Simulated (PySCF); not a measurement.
# C6H6F3N, a complex of two parts: NMR shifts and interaction energy, part 2 of 4

PySCF 2.14.0. Atoms count from 0, parts from 1. Earlier steps stand in the parts before.

### 5 Interaction energy: PBE0-D3(BJ)/def2-SVP, 800 fs

Job settings and geometry (Å):

```
{"job": {"kind": "inter", "xc": "PBE0", "basis": "def2-SVP", "disp": "d3bj"}, "charge": 0, "multiplicity": 1, "parts": [{"atoms": "0-3", "charge": 0, "multiplicity": 1}, {"atoms": "4-15", "charge": 0, "multiplicity": 1}]}
F     -0.393654     2.452872     2.249449
N      0.359143     2.976871     1.278947
F     -0.492963     3.119817     0.228007
F      1.111266     1.949504     0.866387
C     -1.097382    -1.554429     0.407570
C     -1.606416    -0.404882    -0.156169
C     -0.880530     0.293748    -1.139089
C      0.321983    -0.215305    -1.552404
C      0.815247    -1.392098    -1.020993
C      0.092742    -2.040881    -0.046903
H     -1.654703    -2.059760     1.168872
H     -2.604377    -0.087503     0.204120
H     -1.289322     1.215582    -1.557955
H      0.897548     0.274206    -2.351451
H      1.786744    -1.719586    -1.326072
H      0.466477    -2.927749     0.421544
```

With the program's defaults for keys left out, this is: PBE0-D3(BJ)/def2-SVP interaction energy, counterpoise and uncorrected, gas phase.

Standard output:

```text
part 1, own basis, geometry of the cluster
coarse grid: 4320 points
cycle   1  E = -353.2096810171  dE =  6.981e-01  |g| = 1.081e+00  |ddm| = 2.213e+00
cycle   2  E = -352.7416795047  dE =  4.680e-01  |g| = 2.023e+00  |ddm| = 1.766e+00
cycle   3  E = -353.4214920050  dE = -6.798e-01  |g| = 4.272e-02  |ddm| = 1.150e+00
cycle   4  E = -353.4216793318  dE = -1.873e-04  |g| = 2.960e-02  |ddm| = 5.176e-02
cycle   5  E = -353.4217925455  dE = -1.132e-04  |g| = 1.280e-02  |ddm| = 2.494e-02
cycle   6  E = -353.4218195048  dE = -2.696e-05  |g| = 1.377e-03  |ddm| = 8.789e-03
cycle   7  E = -353.4218199211  dE = -4.163e-07  |g| = 3.560e-04  |ddm| = 1.656e-03
final grid: 45808 points
cycle   8  E = -353.4613800294  dE = -3.435e-06  |g| = 3.874e-03  |ddm| = 7.218e-03
cycle   9  E = -353.4613752951  dE =  4.734e-06  |g| = 6.572e-03  |ddm| = 6.267e-03
cycle  10  E = -353.4613827402  dE = -7.445e-06  |g| = 1.967e-04  |ddm| = 3.801e-03
cycle  11  E = -353.4613827467  dE = -6.569e-09  |g| = 5.255e-05  |ddm| = 1.809e-04
cycle  12  E = -353.4613827471  dE = -3.064e-10  |g| = 3.233e-05  |ddm| = 5.353e-05
cycle  13  E = -353.4613827472  dE = -1.773e-10  |g| = 4.949e-06  |ddm| = 2.566e-05
converged SCF energy = -353.4613827472

part 2, own basis, geometry of the cluster
coarse grid: 10240 points
cycle   1  E = -231.7314641134  dE =  9.907e-01  |g| = 3.147e-01  |ddm| = 4.376e+00
cycle   2  E = -231.7330942810  dE = -1.630e-03  |g| = 3.221e-01  |ddm| = 9.047e-01
cycle   3  E = -231.7613578744  dE = -2.826e-02  |g| = 2.392e-02  |ddm| = 3.959e-01
cycle   4  E = -231.7613363696  dE =  2.150e-05  |g| = 2.432e-02  |ddm| = 5.675e-02
cycle   5  E = -231.7615062295  dE = -1.699e-04  |g| = 4.298e-03  |ddm| = 3.159e-02
cycle   6  E = -231.7615113351  dE = -5.106e-06  |g| = 5.395e-04  |ddm| = 5.303e-03
final grid: 99480 points
cycle   7  E = -231.7964319770  dE = -1.886e-05  |g| = 6.069e-03  |ddm| = 2.601e-02
cycle   8  E = -231.7964315833  dE =  3.937e-07  |g| = 6.358e-03  |ddm| = 1.487e-02
cycle   9  E = -231.7964425484  dE = -1.097e-05  |g| = 2.894e-04  |ddm| = 7.487e-03
cycle  10  E = -231.7964425629  dE = -1.444e-08  |g| = 1.494e-04  |ddm| = 4.677e-04
cycle  11  E = -231.7964425688  dE = -5.902e-09  |g| = 3.459e-05  |ddm| = 1.948e-04
cycle  12  E = -231.7964425691  dE = -2.700e-10  |g| = 1.757e-05  |ddm| = 5.405e-05
converged SCF energy = -231.7964425691

part 1, own basis, relaxed alone: E = -353.4617984123 (as before)

part 2, own basis, relaxed alone: E = -231.8008826193 (as before)

cluster
final grid: 145288 points
cycle   1  E = -585.2596262964  dE = -2.745e-03  |g| = 1.308e-02  |ddm| = 4.992e-01
cycle   2  E = -585.2596099562  dE =  1.634e-05  |g| = 1.741e-02  |ddm| = 3.161e-02
cycle   3  E = -585.2596604697  dE = -5.051e-05  |g| = 2.393e-03  |ddm| = 1.359e-02
cycle   4  E = -585.2596614949  dE = -1.025e-06  |g| = 6.821e-04  |ddm| = 2.758e-03
cycle   5  E = -585.2596615714  dE = -7.650e-08  |g| = 3.770e-04  |ddm| = 1.049e-03
cycle   6  E = -585.2596616091  dE = -3.764e-08  |g| = 3.167e-05  |ddm| = 4.193e-04
cycle   7  E = -585.2596616093  dE = -1.983e-10  |g| = 1.290e-05  |ddm| = 4.342e-05
converged SCF energy = -585.2596616093

part 1 in the basis of the cluster
final grid: 145288 points
cycle   1  E = -353.4640719593  dE = -2.688e-03  |g| = 9.270e-03  |ddm| = 4.256e-01
cycle   2  E = -353.4640957715  dE = -2.381e-05  |g| = 7.247e-03  |ddm| = 2.296e-02
cycle   3  E = -353.4641024835  dE = -6.712e-06  |g| = 3.285e-03  |ddm| = 6.688e-03
cycle   4  E = -353.4641041991  dE = -1.716e-06  |g| = 7.693e-04  |ddm| = 2.589e-03
cycle   5  E = -353.4641043099  dE = -1.108e-07  |g| = 1.155e-04  |ddm| = 6.265e-04
cycle   6  E = -353.4641043119  dE = -2.072e-09  |g| = 2.673e-05  |ddm| = 8.630e-05
cycle   7  E = -353.4641043121  dE = -1.204e-10  |g| = 2.283e-06  |ddm| = 1.779e-05
converged SCF energy = -353.4641043121

part 2 in the basis of the cluster
final grid: 145288 points
cycle   1  E = -231.7967138556  dE = -2.709e-04  |g| = 1.693e-03  |ddm| = 6.569e-02
cycle   2  E = -231.7967156463  dE = -1.791e-06  |g| = 1.014e-03  |ddm| = 4.511e-03
cycle   3  E = -231.7967158020  dE = -1.557e-07  |g| = 7.083e-04  |ddm| = 1.923e-03
cycle   4  E = -231.7967159365  dE = -1.345e-07  |g| = 2.155e-04  |ddm| = 9.607e-04
cycle   5  E = -231.7967159499  dE = -1.338e-08  |g| = 1.464e-05  |ddm| = 2.638e-04
cycle   6  E = -231.7967159500  dE = -4.951e-11  |g| = 4.221e-06  |ddm| = 2.439e-05
converged SCF energy = -231.7967159500

Interaction energy (kcal/mol)
  counterpoise       -0.488
  uncorrected        -2.366
  dispersion part    -1.215
  deformation         3.043
  binding             2.555

Decomposition of the uncorrected value (kcal/mol)
  electrostatic      -0.509
  Pauli               1.102
  orbital            -1.745
  dispersion         -1.215

Charge of each part in the cluster: 0.002 -0.002
```

It took 33 s on 1 thread of Arm Neoverse V2, shared host; peak memory 0.64 GiB.

In short: -0.49 kcal/mol with counterpoise, basis-set superposition error 1.88.

### 6 Shielding tensors: 1100 fs

Job settings and geometry (Å):

```
{"job": {"kind": "nmr", "xc": "PBE0", "basis": "pcSseg-1", "pop": false}, "charge": 0, "multiplicity": 1, "parts": [{"atoms": "0-3", "charge": 0, "multiplicity": 1}, {"atoms": "4-15", "charge": 0, "multiplicity": 1}]}
F     -0.138496     2.356071     2.120532
N      0.734949     2.823496     1.211965
F     -0.064543     3.413245     0.251778
F      1.114369     1.709416     0.595619
C     -1.374172    -1.295084     0.370276
C     -2.021330    -0.149127    -0.085602
C     -1.659703     0.443954    -1.267091
C     -0.562199    -0.092520    -1.970014
C      0.122241    -1.198153    -1.516259
C     -0.303991    -1.854216    -0.342154
H     -1.661023    -1.804215     1.258026
H     -2.788644     0.274013     0.499722
H     -2.153243     1.338076    -1.615613
H     -0.276757     0.295569    -2.907029
H      0.943976    -1.579701    -2.074654
H      0.134382    -2.800998    -0.116593
```

Method: GIAO PBE0/pcSseg-1 NMR shielding, non-relativistic, gas phase.

Standard output:

```text
coarse grid: 14560 points
cycle   1  E = -585.3413477347  dE =  1.689e+00  |g| = 1.116e+00  |ddm| = 3.807e+00
cycle   2  E = -584.8531542297  dE =  4.882e-01  |g| = 2.148e+00  |ddm| = 1.572e+00
cycle   3  E = -585.5693740826  dE = -7.162e-01  |g| = 1.149e-01  |ddm| = 9.196e-01
cycle   4  E = -585.5712993748  dE = -1.925e-03  |g| = 7.684e-02  |ddm| = 1.536e-01
cycle   5  E = -585.5724430450  dE = -1.144e-03  |g| = 1.798e-02  |ddm| = 6.289e-02
cycle   6  E = -585.5724870186  dE = -4.397e-05  |g| = 5.842e-03  |ddm| = 1.175e-02
cycle   7  E = -585.5724926836  dE = -5.665e-06  |g| = 7.665e-04  |ddm| = 3.924e-03
final grid: 145288 points
cycle   8  E = -585.6464832092  dE = -3.906e-05  |g| = 8.314e-03  |ddm| = 3.921e-02
cycle   9  E = -585.6464787302  dE =  4.479e-06  |g| = 9.870e-03  |ddm| = 1.640e-02
cycle  10  E = -585.6465003462  dE = -2.162e-05  |g| = 1.770e-03  |ddm| = 8.000e-03
cycle  11  E = -585.6465008641  dE = -5.179e-07  |g| = 2.994e-04  |ddm| = 1.135e-03
cycle  12  E = -585.6465008808  dE = -1.668e-08  |g| = 4.863e-05  |ddm| = 2.221e-04
cycle  13  E = -585.6465008810  dE = -2.228e-10  |g| = 3.507e-05  |ddm| = 6.271e-05
cycle  14  E = -585.6465008813  dE = -2.822e-10  |g| = 7.021e-06  |ddm| = 3.262e-05
converged SCF energy = -585.6465008813

GIAO shielding tensors (ppm)
atom      isotropic    diamagn.    paramagn.     s11        s22        s33       span
  0 F       87.426     473.254    -385.828   -116.841     81.762    297.358    414.198
  1 N     -133.410     265.328    -398.738   -184.353   -152.176    -63.700    120.653
  2 F       60.358     472.705    -412.347   -180.245     33.536    327.783    508.029
  3 F       90.194     476.228    -386.034   -101.167     89.109    282.639    383.807
  4 C       52.567     252.372    -199.805    -59.862     35.220    182.343    242.205
  5 C       55.979     253.168    -197.189    -54.551     37.270    185.219    239.770
  6 C       52.813     253.872    -201.059    -60.706     37.358    181.788    242.495
  7 C       52.167     252.231    -200.065    -61.484     34.727    183.257    244.741
  8 C       48.542     253.472    -204.930    -71.750     37.825    179.551    251.300
  9 C       47.111     252.686    -205.575    -72.371     33.679    180.024    252.396
 10 H       24.161      31.204      -7.043     21.249     24.039     27.195      5.946
 11 H       24.369      31.651      -7.282     21.988     24.016     27.103      5.115
 12 H       23.845      30.716      -6.872     21.749     23.517     26.267      4.518
 13 H       24.401      31.387      -6.986     21.607     24.077     27.518      5.910
 14 H       24.057      31.476      -7.420     21.451     23.547     27.173      5.722
 15 H       23.863      31.280      -7.418     21.404     23.256     26.929      5.525
```

It took 32 s on 1 thread of Arm Neoverse V2, shared host; peak memory 1 GiB.

In short: δ C9 139.8, C8 138.4, C7 134.8, C4 134.4, H12 7.87, H15 7.85 ppm.

### 7 Counterpoise and decomposition: PBE0-D3(BJ)/def2-SVP, 1100 fs

Settings changed since step 6:

```diff
@@ -1,2 +1,2 @@
-{"job": {"kind": "nmr", "xc": "PBE0", "basis": "pcSseg-1", "pop": false}, "charge": 0, "multiplicity": 1, "parts": [{"atoms": "0-3", "charge": 0, "multiplicity": 1}, {"atoms": "4-15", "charge": 0, "multiplicity": 1}]}
+{"job": {"kind": "inter", "xc": "PBE0", "basis": "def2-SVP", "disp": "d3bj"}, "charge": 0, "multiplicity": 1, "parts": [{"atoms": "0-3", "charge": 0, "multiplicity": 1}, {"atoms": "4-15", "charge": 0, "multiplicity": 1}]}
 F     -0.138496     2.356071     2.120532
```

Method: PBE0-D3(BJ)/def2-SVP interaction energy, counterpoise and uncorrected, gas phase.

Standard output:

```text
part 1, own basis, geometry of the cluster
coarse grid: 4320 points
cycle   1  E = -353.2025399908  dE =  6.788e-01  |g| = 1.094e+00  |ddm| = 2.195e+00
cycle   2  E = -352.6893890645  dE =  5.132e-01  |g| = 2.093e+00  |ddm| = 1.812e+00
cycle   3  E = -353.4211297228  dE = -7.317e-01  |g| = 5.232e-02  |ddm| = 1.189e+00
cycle   4  E = -353.4211708951  dE = -4.117e-05  |g| = 5.219e-02  |ddm| = 7.125e-02
cycle   5  E = -353.4215954695  dE = -4.246e-04  |g| = 1.173e-02  |ddm| = 3.879e-02
cycle   6  E = -353.4216179452  dE = -2.248e-05  |g| = 1.307e-03  |ddm| = 7.777e-03
cycle   7  E = -353.4216183115  dE = -3.663e-07  |g| = 5.468e-04  |ddm| = 1.692e-03
final grid: 45808 points
cycle   8  E = -353.4611429086  dE = -3.237e-06  |g| = 3.992e-03  |ddm| = 6.683e-03
cycle   9  E = -353.4611375574  dE =  5.351e-06  |g| = 6.900e-03  |ddm| = 6.531e-03
cycle  10  E = -353.4611458029  dE = -8.246e-06  |g| = 2.078e-04  |ddm| = 3.984e-03
cycle  11  E = -353.4611458100  dE = -7.135e-09  |g| = 7.187e-05  |ddm| = 1.972e-04
cycle  12  E = -353.4611458107  dE = -6.763e-10  |g| = 3.498e-05  |ddm| = 6.686e-05
cycle  13  E = -353.4611458109  dE = -2.126e-10  |g| = 4.364e-06  |ddm| = 2.800e-05
converged SCF energy = -353.4611458109

part 2, own basis, geometry of the cluster
coarse grid: 10240 points
cycle   1  E = -231.7312648308  dE =  9.337e-01  |g| = 2.957e-01  |ddm| = 4.313e+00
cycle   2  E = -231.7351904074  dE = -3.926e-03  |g| = 2.900e-01  |ddm| = 8.274e-01
cycle   3  E = -231.7580585833  dE = -2.287e-02  |g| = 1.907e-02  |ddm| = 3.504e-01
cycle   4  E = -231.7580854000  dE = -2.682e-05  |g| = 1.463e-02  |ddm| = 4.069e-02
cycle   5  E = -231.7581374103  dE = -5.201e-05  |g| = 5.651e-03  |ddm| = 2.139e-02
cycle   6  E = -231.7581464911  dE = -9.081e-06  |g| = 9.690e-04  |ddm| = 6.895e-03
final grid: 99480 points
cycle   7  E = -231.7936976324  dE = -2.225e-05  |g| = 6.593e-03  |ddm| = 3.355e-02
cycle   8  E = -231.7936972666  dE =  3.658e-07  |g| = 6.858e-03  |ddm| = 1.578e-02
cycle   9  E = -231.7937098845  dE = -1.262e-05  |g| = 6.694e-04  |ddm| = 8.020e-03
cycle  10  E = -231.7937099930  dE = -1.085e-07  |g| = 2.656e-04  |ddm| = 1.013e-03
cycle  11  E = -231.7937100132  dE = -2.011e-08  |g| = 4.115e-05  |ddm| = 3.312e-04
cycle  12  E = -231.7937100135  dE = -3.476e-10  |g| = 2.039e-05  |ddm| = 5.856e-05
converged SCF energy = -231.7937100135

part 1, own basis, relaxed alone: E = -353.4617984123 (as before)

part 2, own basis, relaxed alone: E = -231.8008826193 (as before)

cluster
final grid: 145288 points
cycle   1  E = -585.2567396182  dE = -1.803e-03  |g| = 1.146e-02  |ddm| = 5.112e-01
cycle   2  E = -585.2567175332  dE =  2.208e-05  |g| = 1.688e-02  |ddm| = 3.093e-02
cycle   3  E = -585.2567647728  dE = -4.724e-05  |g| = 1.176e-03  |ddm| = 1.167e-02
cycle   4  E = -585.2567649775  dE = -2.047e-07  |g| = 5.128e-04  |ddm| = 1.695e-03
cycle   5  E = -585.2567650272  dE = -4.977e-08  |g| = 2.575e-04  |ddm| = 7.811e-04
cycle   6  E = -585.2567650457  dE = -1.843e-08  |g| = 2.828e-05  |ddm| = 2.936e-04
cycle   7  E = -585.2567650458  dE = -1.642e-10  |g| = 8.586e-06  |ddm| = 3.424e-05
converged SCF energy = -585.2567650458

part 1 in the basis of the cluster
final grid: 145288 points
cycle   1  E = -353.4627526988  dE = -1.607e-03  |g| = 5.521e-03  |ddm| = 4.430e-01
cycle   2  E = -353.4627645433  dE = -1.184e-05  |g| = 3.410e-03  |ddm| = 2.403e-02
cycle   3  E = -353.4627657382  dE = -1.195e-06  |g| = 2.018e-03  |ddm| = 3.427e-03
cycle   4  E = -353.4627663558  dE = -6.176e-07  |g| = 5.304e-04  |ddm| = 1.564e-03
cycle   5  E = -353.4627664093  dE = -5.351e-08  |g| = 7.386e-05  |ddm| = 4.065e-04
cycle   6  E = -353.4627664102  dE = -8.736e-10  |g| = 1.105e-05  |ddm| = 5.355e-05
converged SCF energy = -353.4627664102

part 2 in the basis of the cluster
final grid: 145288 points
cycle   1  E = -231.7939365749  dE = -2.262e-04  |g| = 1.402e-03  |ddm| = 3.360e-02
cycle   2  E = -231.7939378029  dE = -1.228e-06  |g| = 6.217e-04  |ddm| = 2.981e-03
cycle   3  E = -231.7939378279  dE = -2.496e-08  |g| = 5.549e-04  |ddm| = 1.346e-03
cycle   4  E = -231.7939379103  dE = -8.244e-08  |g| = 1.581e-04  |ddm| = 7.325e-04
cycle   5  E = -231.7939379176  dE = -7.305e-09  |g| = 1.082e-05  |ddm| = 1.876e-04
cycle   6  E = -231.7939379177  dE = -2.649e-11  |g| = 2.804e-06  |ddm| = 1.661e-05
converged SCF energy = -231.7939379177

Interaction energy (kcal/mol)
  counterpoise       -1.106
  uncorrected        -2.266
  dispersion part    -1.068
  deformation         4.906
  binding             3.800

Decomposition of the uncorrected value (kcal/mol)
  electrostatic      -0.178
  Pauli               0.128
  orbital            -1.147
  dispersion         -1.068

Charge of each part in the cluster: 0.001 -0.001
```

Run time: 32 s. Hardware: 1 thread of Arm Neoverse V2, shared host; peak memory 0.64 GiB.

In short: -1.11 kcal/mol with counterpoise, basis-set superposition error 1.16.

### 8 Nuclear shieldings: 1400 fs

Job settings and geometry (Å):

```
{"job": {"kind": "nmr", "xc": "PBE0", "basis": "pcSseg-1", "pop": false}, "charge": 0, "multiplicity": 1, "parts": [{"atoms": "0-3", "charge": 0, "multiplicity": 1}, {"atoms": "4-15", "charge": 0, "multiplicity": 1}]}
F      0.480992     2.189608     2.029194
N      0.960666     2.918391     1.006889
F     -0.143514     3.210447     0.193715
F      1.627559     2.004297     0.288192
C     -1.502326    -1.396129    -0.023555
C     -2.116743    -0.206935    -0.271043
C     -1.566325     0.776925    -1.090814
C     -0.336342     0.499508    -1.646106
C      0.271695    -0.707034    -1.449490
C     -0.268348    -1.655481    -0.605947
H     -1.889763    -2.122606     0.630827
H     -3.034422     0.034808     0.214083
H     -2.118013     1.710501    -1.157046
H      0.175370     1.305859    -2.177282
H      1.272342    -0.842634    -1.849569
H      0.287259    -2.557168    -0.407062
```

Level: GIAO PBE0/pcSseg-1 NMR shielding, non-relativistic, gas phase.

Standard output:

```text
coarse grid: 14560 points
cycle   1  E = -585.3309687406  dE =  1.748e+00  |g| = 1.128e+00  |ddm| = 3.840e+00
cycle   2  E = -584.7929634428  dE =  5.380e-01  |g| = 2.223e+00  |ddm| = 1.646e+00
cycle   3  E = -585.5673265168  dE = -7.744e-01  |g| = 1.293e-01  |ddm| = 9.598e-01
cycle   4  E = -585.5695999432  dE = -2.273e-03  |g| = 9.294e-02  |ddm| = 1.792e-01
cycle   5  E = -585.5711899798  dE = -1.590e-03  |g| = 2.393e-02  |ddm| = 7.438e-02
cycle   6  E = -585.5712764354  dE = -8.646e-05  |g| = 5.935e-03  |ddm| = 1.647e-02
cycle   7  E = -585.5712827506  dE = -6.315e-06  |g| = 9.541e-04  |ddm| = 4.683e-03
final grid: 145288 points
cycle   8  E = -585.6445922812  dE = -3.684e-05  |g| = 7.939e-03  |ddm| = 3.776e-02
cycle   9  E = -585.6445859165  dE =  6.365e-06  |g| = 1.000e-02  |ddm| = 1.634e-02
cycle  10  E = -585.6446077972  dE = -2.188e-05  |g| = 1.816e-03  |ddm| = 8.206e-03
cycle  11  E = -585.6446083663  dE = -5.690e-07  |g| = 2.950e-04  |ddm| = 1.228e-03
cycle  12  E = -585.6446083822  dE = -1.596e-08  |g| = 4.883e-05  |ddm| = 2.181e-04
cycle  13  E = -585.6446083826  dE = -3.447e-10  |g| = 3.082e-05  |ddm| = 5.913e-05
converged SCF energy = -585.6446083826

GIAO shielding tensors (ppm)
atom      isotropic    diamagn.    paramagn.     s11        s22        s33       span
  0 F       78.011     473.318    -395.307   -123.977     75.814    282.196    406.173
  1 N     -148.403     258.516    -406.919   -207.613   -165.284    -72.312    135.302
  2 F       36.206     473.526    -437.320   -223.317      9.375    322.558    545.875
  3 F       77.479     474.776    -397.297   -122.502     76.811    278.129    400.631
  4 C       57.747     253.405    -195.658    -53.440     42.500    184.180    237.620
  5 C       53.442     254.198    -200.756    -59.201     37.862    181.663    240.864
  6 C       49.399     255.219    -205.820    -67.655     37.098    178.754    246.409
  7 C       52.934     254.791    -201.857    -54.779     33.703    179.878    234.657
  8 C       55.548     255.288    -199.740    -55.044     42.700    178.989    234.033
  9 C       51.690     254.417    -202.727    -63.362     38.447    179.984    243.345
 10 H       24.486      31.787      -7.301     21.457     24.545     27.457      6.001
 11 H       24.379      31.087      -6.708     21.019     24.493     27.625      6.606
 12 H       23.730      31.159      -7.429     21.689     22.922     26.578      4.889
 13 H       23.948      31.081      -7.132     21.785     23.714     26.346      4.561
 14 H       24.120      31.727      -7.608     20.753     24.605     27.001      6.248
 15 H       24.031      31.496      -7.465     21.029     24.201     26.863      5.833
```

Wall time 31 s (1 thread of Arm Neoverse V2, shared host); peak memory 1 GiB.

In short: δ C6 137.5, C9 135.2, C7 134.0, C5 133.5, H12 7.99, H13 7.77 ppm.

[end of part 2 of 4]
